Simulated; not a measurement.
# Si16C16N: the cost of one run

Program: an electronic-structure code. Level of theory: DFT PBE, scalar-relativistic, plane waves, PAW. These are calculated values, not measurements.

2 further runs of the same task are left out: 2 set aside as unsound or not needed.

## (1) Starting point

The structure is hexagonal, space group P6_3mc (No. 186). Conventional cell: a = 3.094 Å, b = 3.094 Å, c = 10.129 Å, α = 90.00°, β = 90.00°, γ = 120.00°. Si (site symmetry 3m) is surrounded by 4 C at 1.90 Å. Si (site symmetry 3m) has 4 C at 1.89 to 1.90 Å in its first shell of neighbours. C (site symmetry 3m) has 4 Si at 1.89 to 1.90 Å in its first shell of neighbours. Around C (site symmetry 3m) lie 4 Si at 1.90 Å.

Coordinates:

```xyz
8
Lattice="3.0941 0.0000 0.0000 -1.5471 2.6796 0.0000 0.0000 0.0000 10.1293" Properties=species:S:1:pos:R:3 pbc="T T T"
Si    1.5471    0.8932    9.4997
Si    0.0000    1.7864    4.4351
Si    0.0000    0.0000    6.9680
Si    0.0000    0.0000    1.9033
C     1.5471    0.8932    7.5951
C     0.0000    1.7864    2.5304
C     0.0000    0.0000    5.0692
C     0.0000    0.0000    0.0045
```

It goes back to an entry of the Materials Project.

It is the result of an earlier relaxation at this level (volume 10.50 Å³/atom; gap on the mesh: 2.22 eV).

## (2) Relaxing the first end

The supercell's rows are 0 -2 0; -2 0 0; 0 0 -1 in vectors of the relaxed cell. Atom 33 is the N that will move.

Contents of input.yaml:

```yaml
crystal:
  lattice:
    - [3.0941201811, -5.3591733586, 0.0]
    - [-6.1882403624, 1.0e-10, 0.0]
    - [0.0, 0.0, -10.1293391981]
  atoms:
    - { symbol: Si, position: [0.3333333333, 0.1666666667, 0.0621558122] }
    - { symbol: Si, position: [0.8333333333, 0.1666666667, 0.0621558122] }
    - { symbol: Si, position: [0.3333333333, 0.6666666667, 0.0621558122] }
    - { symbol: Si, position: [0.8333333333, 0.6666666667, 0.0621558122] }
    - { symbol: Si, position: [0.1666666667, 0.3333333333, 0.5621558122] }
    - { symbol: Si, position: [0.6666666667, 0.3333333333, 0.5621558122] }
    - { symbol: Si, position: [0.1666666667, 0.8333333333, 0.5621558122] }
    - { symbol: Si, position: [0.6666666667, 0.8333333333, 0.5621558122] }
    - { symbol: Si, position: [0.5, 0.5, 0.3121004435] }
    - { symbol: Si, position: [1.0, 0.5, 0.3121004435] }
    - { symbol: Si, position: [0.5, 1.0, 0.3121004435] }
    - { symbol: Si, position: [1.0, 1.0, 0.3121004435] }
    - { symbol: Si, position: [0.5, 0.5, 0.8121004435] }
    - { symbol: Si, position: [1.0, 0.5, 0.8121004435] }
    - { symbol: Si, position: [0.5, 1.0, 0.8121004435] }
    - { symbol: Si, position: [1.0, 1.0, 0.8121004435] }
    - { symbol: C, position: [0.3333333333, 0.1666666667, 0.2501925541] }
    - { symbol: C, position: [0.8333333333, 0.1666666667, 0.2501925541] }
    - { symbol: C, position: [0.3333333333, 0.6666666667, 0.2501925541] }
    - { symbol: C, position: [0.8333333333, 0.6666666667, 0.2501925541] }
    - { symbol: C, position: [0.1666666667, 0.3333333333, 0.7501925541] }
    - { symbol: C, position: [0.6666666667, 0.3333333333, 0.7501925541] }
    - { symbol: C, position: [0.1666666667, 0.8333333333, 0.7501925541] }
    - { symbol: C, position: [0.6666666667, 0.8333333333, 0.7501925541] }
    - { symbol: C, position: [0.0, 0.0, 0.4995521901] }
    - { symbol: C, position: [0.5, 0.0, 0.4995521901] }
    - { symbol: C, position: [0.0, 0.5, 0.4995521901] }
    - { symbol: C, position: [0.5, 0.5, 0.4995521901] }
    - { symbol: C, position: [0.0, 0.0, 0.9995521901] }
    - { symbol: C, position: [0.5, 0.0, 0.9995521901] }
    - { symbol: C, position: [0.0, 0.5, 0.9995521901] }
    - { symbol: C, position: [0.5, 0.5, 0.9995521901] }
    - { symbol: "N", position: [0.695928356, 0.8571732401, 0.1537954573], spin: 1.0 }
basis:
  ecutwfc: 420
  xc_grid: 2
kpoints:
  mp_grid: { grid: [2, 2, 2], shift: [0.0, 0.0, 0.0] }
hamiltonian:
  xc: pbe
scf:
  occupations: { method: gaussian, width: 0.02 }
output:
  forces: true
  stress: false
  eigenvalues: true
  populations: true
magnetization:
  spin_polarized: true
relax:
  adjacent_minimum: "off"
  f_tol: 0.02
  max_steps: 60
```

Run with:

```
$ dft run input.yaml --threads 4 --pin off --max-ram 10240MiB --backend cpu --events-out ev --progress --plain --runs-dir out
```

Q: Estimate wall time and peak memory on 4 threads of Oxide Virtual Turin-like (Zen 5), shared host.

About 2.2 min, with a peak of 1.4 GiB.
